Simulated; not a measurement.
# C4H9NOS: energies up the ladder

Aim: energies up the ladder, for C4H9NOS, with the cost of each level.

Computed with an electronic-structure code (the levels named in each step, unless a step's input says otherwise).

**1. The structure to begin with**

Bond lengths: C1–N2 1.449 Å, N2–C3 1.452 Å, N2–C4 1.451 Å, O5–C6 1.171 Å, C6–S7 1.573 Å, C1–H8 1.089 Å, C1–H9 1.095 Å, C1–H10 1.089 Å, C3–H11 1.089 Å, C3–H12 1.089 Å, C3–H13 1.096 Å, C4–H14 1.089 Å, C4–H15 1.089 Å, C4–H16 1.096 Å. Angles (14 of 22 angles, heavy atoms first): C1–N2–C3 111.7°, C1–N2–C4 112.0°, C3–N2–C4 111.6°, O5–C6–S7 152.5°, N2–C1–H8 109.5°, N2–C1–H9 111.4°, N2–C1–H10 109.7°, N2–C3–H11 109.3°, N2–C3–H12 109.2°, N2–C3–H13 111.7°, N2–C4–H14 109.4°, N2–C4–H15 109.1°, N2–C4–H16 111.7°, H8–C1–H9 109.1°.

Coordinates:

```xyz
16

C    -0.7344    1.3098   -1.2106
N     0.3905    0.4731   -0.8440
C     1.5126    1.2606   -0.3650
C     0.7835   -0.4137   -1.9227
O     0.8772   -1.5083    0.7080
C    -0.0203   -0.7569    0.7515
S    -1.3416   -0.1983    1.3958
H    -1.5665    0.6823   -1.5246
H    -0.4745    1.9936   -2.0257
H    -1.0529    1.8939   -0.3488
H     1.1922    1.8645    0.4829
H     2.3070    0.5915   -0.0375
H     1.9055    1.9226   -1.1456
H    -0.0816   -0.9870   -2.2528
H     1.5408   -1.1055   -1.5562
H     1.1896    0.1412   -2.7758
```

**2. A rough first relaxation, PBE-D4/def2-SVP**

Contents of input.yaml:

```yaml
crystal:
  periodic: [false, false, false]
  atoms:
    - { symbol: C, position_ang: [-0.73438, 1.30985, -1.21056] }
    - { symbol: "N", position_ang: [0.3905, 0.47307, -0.84399] }
    - { symbol: C, position_ang: [1.51264, 1.26059, -0.365] }
    - { symbol: C, position_ang: [0.78348, -0.4137, -1.92266] }
    - { symbol: O, position_ang: [0.87721, -1.50831, 0.70803] }
    - { symbol: C, position_ang: [-0.02027, -0.75692, 0.75151] }
    - { symbol: S, position_ang: [-1.34157, -0.19833, 1.39579] }
    - { symbol: H, position_ang: [-1.56653, 0.68229, -1.52459] }
    - { symbol: H, position_ang: [-0.47446, 1.9936, -2.02568] }
    - { symbol: H, position_ang: [-1.05291, 1.89392, -0.34876] }
    - { symbol: H, position_ang: [1.19216, 1.8645, 0.4829] }
    - { symbol: H, position_ang: [2.30702, 0.59148, -0.03752] }
    - { symbol: H, position_ang: [1.9055, 1.92263, -1.14561] }
    - { symbol: H, position_ang: [-0.08157, -0.98704, -2.25276] }
    - { symbol: H, position_ang: [1.54076, -1.1055, -1.55617] }
    - { symbol: H, position_ang: [1.1896, 0.14116, -2.77583] }
basis:
  gaussian: { orbitals: def2-SVP }
hamiltonian:
  xc: pbe
  dispersion: d4
relax:
  f_tol: 0.03
  max_steps: 200
```

Command:

```sh
$ dft run input.yaml --threads 4 --pin off --max-ram 10240MiB --backend cpu --events-out ev --progress --plain --runs-dir out
```

Output:

```text
Warning: RAYON_NUM_THREADS=4 ignored (pool sized by the plan → 4); use --threads N
The last accepted step is kept in <dir> (removed where the run ends without a failure and the disk answers)
Engine: dft, aarch64-unknown-linux-gnu
Functional definition: PBE
  parameter kappa = 0.804
  parameter beta = 0.06672455060314922
  exchange = pbe_x(kappa = kappa, mu = beta*pi^2/3)
  correlation = pbe_c(beta = beta)
1674 factors; their error is unknown
mean field evaluation 1: about -18629.2611 eV, gradient 7.7e1 eV
mean field evaluation 2: about -18587.6738 eV, gradient 1.5e2 eV
mean field evaluation 4: about -18643.1573 eV, gradient 1.4e1 eV
mean field evaluation 8: about -18643.5506 eV, gradient 3.1e-1 eV
mean field evaluation 16: about -18643.4645 eV, gradient 1.3e-3 eV
mean field -18643.46446807 eV, -685.1346822075 hartree, gradient 3.6e-5 eV, S^2 0.000000; 0 other end points of the search recorded, 0 dependent functions left out
the calculation of the forces begins
reference -18643.46450075 eV, -685.1346834083 hartree; 32, 32 occupied and 115, 115 virtual orbitals, 1674 factors
relax step   1: F+E_penalty+E_count = -18643.89205749 eV  Δ(F+E_penalty+E_count) = +0.000e0 eV  max|allowed force component| = 1.892e0 eV/Å  Δτ_max = 0.0000 Å  (32 SCF iters, accepted)
these checks for a lower state are left out or cut short: starts, cluster_reference, orbital_swaps, neighbouring_geometries, increment
1674 factors; their error is unknown
mean field -18643.64741906 eV, -685.1414055323 hartree, gradient 7.1e-6 eV, S^2 0.000000; 0 other end points of the search recorded, 0 dependent functions left out
the calculation of the forces begins
reference -18643.64745203 eV, -685.1414067439 hartree; 32, 32 occupied and 115, 115 virtual orbitals, 1674 factors
relax step   2: F+E_penalty+E_count = -18644.06129361 eV  Δ(F+E_penalty+E_count) = -1.692e-1 eV  max|allowed force component| = 8.293e-1 eV/Å  Δτ_max = 0.1930 Å  (32 SCF iters, accepted)
these checks for a lower state are left out or cut short: starts, cluster_reference, orbital_swaps, neighbouring_geometries, increment
1674 factors; their error is unknown
mean field evaluation 32: about -18643.4237 eV, gradient 3.8e-1 eV
mean field -18643.42401996 eV, -685.1331957667 hartree, gradient 2.0e-5 eV, S^2 0.000000; 0 other end points of the search recorded, 0 dependent functions left out
the calculation of the forces begins
reference -18643.42405335 eV, -685.1331969939 hartree; 32, 32 occupied and 115, 115 virtual orbitals, 1674 factors
relax step   3: F+E_penalty+E_count = -18643.83142627 eV  Δ(F+E_penalty+E_count) = +2.299e-1 eV  max|allowed force component| = 3.141e0 eV/Å  Δτ_max = 0.1813 Å  (39 SCF iters, rejected (line search))
these checks for a lower state are left out or cut short: starts, cluster_reference, orbital_swaps, neighbouring_geometries, increment
1674 factors; their error is unknown
mean field -18643.69079300 eV, -685.1429994952 hartree, gradient 1.9e-5 eV, S^2 0.000000; 0 other end points of the search recorded, 0 dependent functions left out
the calculation of the forces begins
reference -18643.69082596 eV, -685.1430007067 hartree; 32, 32 occupied and 115, 115 virtual orbitals, 1674 factors
relax step   4: F+E_penalty+E_count = -18644.10239251 eV  Δ(F+E_penalty+E_count) = -4.110e-2 eV  max|allowed force component| = 4.693e-1 eV/Å  Δτ_max = 0.0907 Å  (33 SCF iters, accepted)
these checks for a lower state are left out or cut short: starts, cluster_reference, orbital_swaps, neighbouring_geometries, increment
1674 factors; their error is unknown
mean field -18643.69821959 eV, -685.1432724175 hartree, gradient 1.8e-5 eV, S^2 0.000000; 0 other end points of the search recorded, 0 dependent functions left out
the calculation of the forces begins
reference -18643.69825265 eV, -685.1432736325 hartree; 32, 32 occupied and 115, 115 virtual orbitals, 1674 factors
relax step   5: F+E_penalty+E_count = -18644.10460919 eV  Δ(F+E_penalty+E_count) = -2.217e-3 eV  max|allowed force component| = 8.507e-1 eV/Å  Δτ_max = 0.0586 Å  (33 SCF iters, accepted)
these checks for a lower state are left out or cut short: starts, cluster_reference, orbital_swaps, neighbouring_geometries, increment
1674 factors; their error is unknown
mean field -18643.76934699 eV, -685.1458863012 hartree, gradient 1.7e-5 eV, S^2 0.000000; 0 other end points of the search recorded, 0 dependent functions left out
the calculation of the forces begins
reference -18643.76937996 eV, -685.1458875128 hartree; 32, 32 occupied and 115, 115 virtual orbitals, 1674 factors
relax step   6: F+E_penalty+E_count = -18644.16437143 eV  Δ(F+E_penalty+E_count) = -5.976e-2 eV  max|allowed force component| = 5.467e-1 eV/Å  Δτ_max = 0.1500 Å  (39 SCF iters, accepted)
these checks for a lower state are left out or cut short: starts, cluster_reference, orbital_swaps, neighbouring_geometries, increment
1674 factors; their error is unknown
mean field evaluation 64: about -18643.8277 eV, gradient 3.0e-3 eV
mean field -18643.82768886 eV, -685.1480303254 hartree, gradient 1.8e-5 eV, S^2 0.000000; 0 other end points of the search recorded, 0 dependent functions left out
the calculation of the forces begins
reference -18643.82772202 eV, -685.1480315438 hartree; 32, 32 occupied and 115, 115 virtual orbitals, 1674 factors
relax step   7: F+E_penalty+E_count = -18644.21062240 eV  Δ(F+E_penalty+E_count) = -4.625e-2 eV  max|allowed force component| = 2.994e-1 eV/Å  Δτ_max = 0.2000 Å  (39 SCF iters, accepted)
these checks for a lower state are left out or cut short: starts, cluster_reference, orbital_swaps, neighbouring_geometries, increment
1674 factors; their error is unknown
mean field -18643.85922643 eV, -685.1491893096 hartree, gradient 1.4e-5 eV, S^2 0.000000; 0 other end points of the search recorded, 0 dependent functions left out
the calculation of the forces begins
reference -18643.85926020 eV, -685.1491905506 hartree; 32, 32 occupied and 115, 115 virtual orbitals, 1674 factors
relax step   8: F+E_penalty+E_count = -18644.22680259 eV  Δ(F+E_penalty+E_count) = -1.618e-2 eV  max|allowed force component| = 1.629e-1 eV/Å  Δτ_max = 0.2000 Å  (39 SCF iters, accepted)
these checks for a lower state are left out or cut short: starts, cluster_reference, orbital_swaps, neighbouring_geometries, increment
1674 factors; their error is unknown
mean field -18643.85802581 eV, -685.1491451877 hartree, gradient 2.6e-5 eV, S^2 0.000000; 0 other end points of the search recorded, 0 dependent functions left out
the calculation of the forces begins
reference -18643.85805921 eV, -685.1491464152 hartree; 32, 32 occupied and 115, 115 virtual orbitals, 1674 factors
relax step   9: F+E_penalty+E_count = -18644.23219471 eV  Δ(F+E_penalty+E_count) = -5.392e-3 eV  max|allowed force component| = 3.566e-2 eV/Å  Δτ_max = 0.0870 Å  (30 SCF iters, accepted)
these checks for a lower state are left out or cut short: starts, cluster_reference, orbital_swaps, neighbouring_geometries, increment
1674 factors; their error is unknown
mean field -18643.85943379 eV, -685.1491969299 hartree, gradient 1.3e-5 eV, S^2 0.000000; 0 other end points of the search recorded, 0 dependent functions left out
the calculation of the forces begins
reference -18643.85946716 eV, -685.1491981564 hartree; 32, 32 occupied and 115, 115 virtual orbitals, 1674 factors
relax step  10: F+E_penalty+E_count = -18644.23273249 eV  Δ(F+E_penalty+E_count) = -5.378e-4 eV  max|allowed force component| = 7.914e-2 eV/Å  Δτ_max = 0.0391 Å  (33 SCF iters, accepted)
these checks for a lower state are left out or cut short: starts, cluster_reference, orbital_swaps, neighbouring_geometries, increment
1674 factors; their error is unknown
mean field -18643.86135065 eV, -685.1492673732 hartree, gradient 1.3e-5 eV, S^2 0.000000; 0 other end points of the search recorded, 0 dependent functions left out
the calculation of the forces begins
reference -18643.86138405 eV, -685.1492686006 hartree; 32, 32 occupied and 115, 115 virtual orbitals, 1674 factors
relax step  11: F+E_penalty+E_count = -18644.23338327 eV  Δ(F+E_penalty+E_count) = -6.508e-4 eV  max|allowed force component| = 1.170e-2 eV/Å  Δτ_max = 0.0326 Å  (33 SCF iters, accepted)
these checks for a lower state are left out or cut short: starts, cluster_reference, orbital_swaps, neighbouring_geometries, increment
1674 factors; their error is unknown
mean field evaluation 96: about -18643.9168 eV, gradient 3.5e0 eV
mean field -18643.86310843 eV, -685.1493319707 hartree, gradient 1.2e-5 eV, S^2 0.000000; 0 other end points of the search recorded, 0 dependent functions left out
the calculation of the forces begins
reference -18643.86314181 eV, -685.1493331973 hartree; 32, 32 occupied and 115, 115 virtual orbitals, 1674 factors
relax step  12: F+E_penalty+E_count = -18644.23342341 eV  Δ(F+E_penalty+E_count) = -4.014e-5 eV  max|allowed force component| = 7.790e-2 eV/Å  Δτ_max = 0.0541 Å  (31 SCF iters, accepted)
these checks for a lower state are left out or cut short: starts, cluster_reference, orbital_swaps, neighbouring_geometries, increment
1674 factors; their error is unknown
mean field -18643.86237037 eV, -685.1493048471 hartree, gradient 1.4e-5 eV, S^2 0.000000; 0 other end points of the search recorded, 0 dependent functions left out
the calculation of the forces begins
reference -18643.86240367 eV, -685.1493060710 hartree; 32, 32 occupied and 115, 115 virtual orbitals, 1674 factors
relax step  13: F+E_penalty+E_count = -18644.23348329 eV  Δ(F+E_penalty+E_count) = -5.988e-5 eV  max|allowed force component| = 7.141e-2 eV/Å  Δτ_max = 0.0267 Å  (32 SCF iters, accepted)
these checks for a lower state are left out or cut short: starts, cluster_reference, orbital_swaps, neighbouring_geometries, increment
1674 factors; their error is unknown
mean field -18643.86214935 eV, -685.1492967250 hartree, gradient 1.6e-5 eV, S^2 0.000000; 0 other end points of the search recorded, 0 dependent functions left out
the calculation of the forces begins
reference -18643.86218254 eV, -685.1492979445 hartree; 32, 32 occupied and 115, 115 virtual orbitals, 1674 factors
relax step  14: F+E_penalty+E_count = -18644.23378374 eV  Δ(F+E_penalty+E_count) = -3.004e-4 eV  max|allowed force component| = 2.813e-2 eV/Å  Δτ_max = 0.0439 Å  (33 SCF iters, accepted)
1674 factors; their error is unknown
mean field evaluation 128: about -18643.8619 eV, gradient 3.8e-1 eV
mean field -18643.86214935 eV, -685.1492967250 hartree, gradient 2.9e-5 eV, S^2 0.000000; 1 other end points of the search recorded, 0 dependent functions left out
the calculation of the forces begins
reference -18643.86218254 eV, -685.1492979445 hartree; 32, 32 occupied and 115, 115 virtual orbitals, 1674 factors
Total energy: -18644.23381692 eV, -685.1629552562 hartree
Atom 0 at    -0.724681     1.352332    -1.329893 Å, force     0.003912     0.004967    -0.003636 eV/Å
Atom 1 at     0.418910     0.538776    -0.971443 Å, force    -0.006646    -0.002365     0.005345 eV/Å
Atom 2 at     1.510010     1.319019    -0.421206 Å, force    -0.004225     0.003539    -0.000058 eV/Å
Atom 3 at     0.845212    -0.351824    -2.032652 Å, force     0.000623     0.002364     0.002119 eV/Å
Atom 4 at     0.624956    -1.883923     0.868793 Å, force    -0.011385     0.006289     0.008287 eV/Å
Atom 5 at    -0.165497    -1.115963     1.274145 Å, force     0.028131    -0.026040    -0.017935 eV/Å
Atom 6 at    -1.245144    -0.177474     1.941980 Å, force    -0.013878     0.015607     0.010869 eV/Å
Atom 7 at    -1.553089     0.707308    -1.687628 Å, force     0.000954     0.000862     0.004115 eV/Å
Atom 8 at    -0.503707     2.103951    -2.135433 Å, force    -0.000333    -0.001590     0.001813 eV/Å
Atom 9 at    -1.088410     1.905345    -0.439059 Å, force    -0.000543     0.000455    -0.004648 eV/Å
Atom 10 at     1.155524     1.898738     0.456080 Å, force     0.000198    -0.001232    -0.000580 eV/Å
Atom 11 at     2.322656     0.645106    -0.080351 Å, force     0.001887     0.001838    -0.000440 eV/Å
Atom 12 at     1.953046     2.045329    -1.155403 Å, force     0.000276    -0.002152     0.000448 eV/Å
Atom 13 at    -0.009823    -0.970321    -2.373898 Å, force     0.000613    -0.001564    -0.005595 eV/Å
Atom 14 at     1.629929    -1.039243    -1.656057 Å, force     0.000783     0.000271    -0.000002 eV/Å
Atom 15 at     1.257286     0.186133    -2.928875 Å, force    -0.000368    -0.001249    -0.000103 eV/Å
Dipole moment:    -0.002856     0.168806    -0.141140 e Å
```

It took 35 s on 4 threads of Arm Neoverse V1, shared host; peak memory 0.16 GiB.

The steps of the relaxation:

```
step  E - E(step 1) (eV)  largest force component (eV/Å)
   1              0.0000                          1.8919
   2             -0.1692                          0.8293
   3              0.0606                          3.1412
   4             -0.2103                          0.4693
   5             -0.2126                          0.8507
   6             -0.2723                          0.5467
   7             -0.3186                          0.2994
   8             -0.3347                          0.1629
   9             -0.3401                          0.0357
  10             -0.3407                          0.0791
  11             -0.3413                          0.0117
  12             -0.3414                          0.0779
  13             -0.3414                          0.0714
  14             -0.3417                          0.0281
```

Step 1 is the start. Step 3 was tried and not accepted.

Before: Bond lengths: C1–N2 1.449 Å, N2–C3 1.452 Å, N2–C4 1.451 Å, O5–C6 1.171 Å, C6–S7 1.573 Å, C1–H8 1.089 Å, C1–H9 1.095 Å, C1–H10 1.089 Å, C3–H11 1.089 Å, C3–H12 1.089 Å, C3–H13 1.096 Å, C4–H14 1.089 Å, C4–H15 1.089 Å, C4–H16 1.096 Å. Angles (14 of 22 angles, heavy atoms first): C1–N2–C3 111.7°, C1–N2–C4 112.0°, C3–N2–C4 111.6°, O5–C6–S7 152.5°, N2–C1–H8 109.5°, N2–C1–H9 111.4°, N2–C1–H10 109.7°, N2–C3–H11 109.3°, N2–C3–H12 109.2°, N2–C3–H13 111.7°, N2–C4–H14 109.4°, N2–C4–H15 109.1°, N2–C4–H16 111.7°, H8–C1–H9 109.1°.

After: Bond lengths: C1–N2 1.449 Å, N2–C3 1.450 Å, N2–C4 1.450 Å, O5–C6 1.174 Å, C6–S7 1.579 Å, C1–H8 1.109 Å, C1–H9 1.124 Å, C1–H10 1.110 Å, C3–H11 1.110 Å, C3–H12 1.109 Å, C3–H13 1.124 Å, C4–H14 1.109 Å, C4–H15 1.109 Å, C4–H16 1.124 Å. Angles (14 of 22 angles, heavy atoms first): C1–N2–C3 112.7°, C1–N2–C4 113.3°, C3–N2–C4 112.8°, O5–C6–S7 174.4°, N2–C1–H8 110.0°, N2–C1–H9 113.4°, N2–C1–H10 109.9°, N2–C3–H11 109.9°, N2–C3–H12 109.9°, N2–C3–H13 113.4°, N2–C4–H14 109.9°, N2–C4–H15 109.9°, N2–C4–H16 113.4°, H8–C1–H9 107.7°.

(Continued in part 2 of 4.)
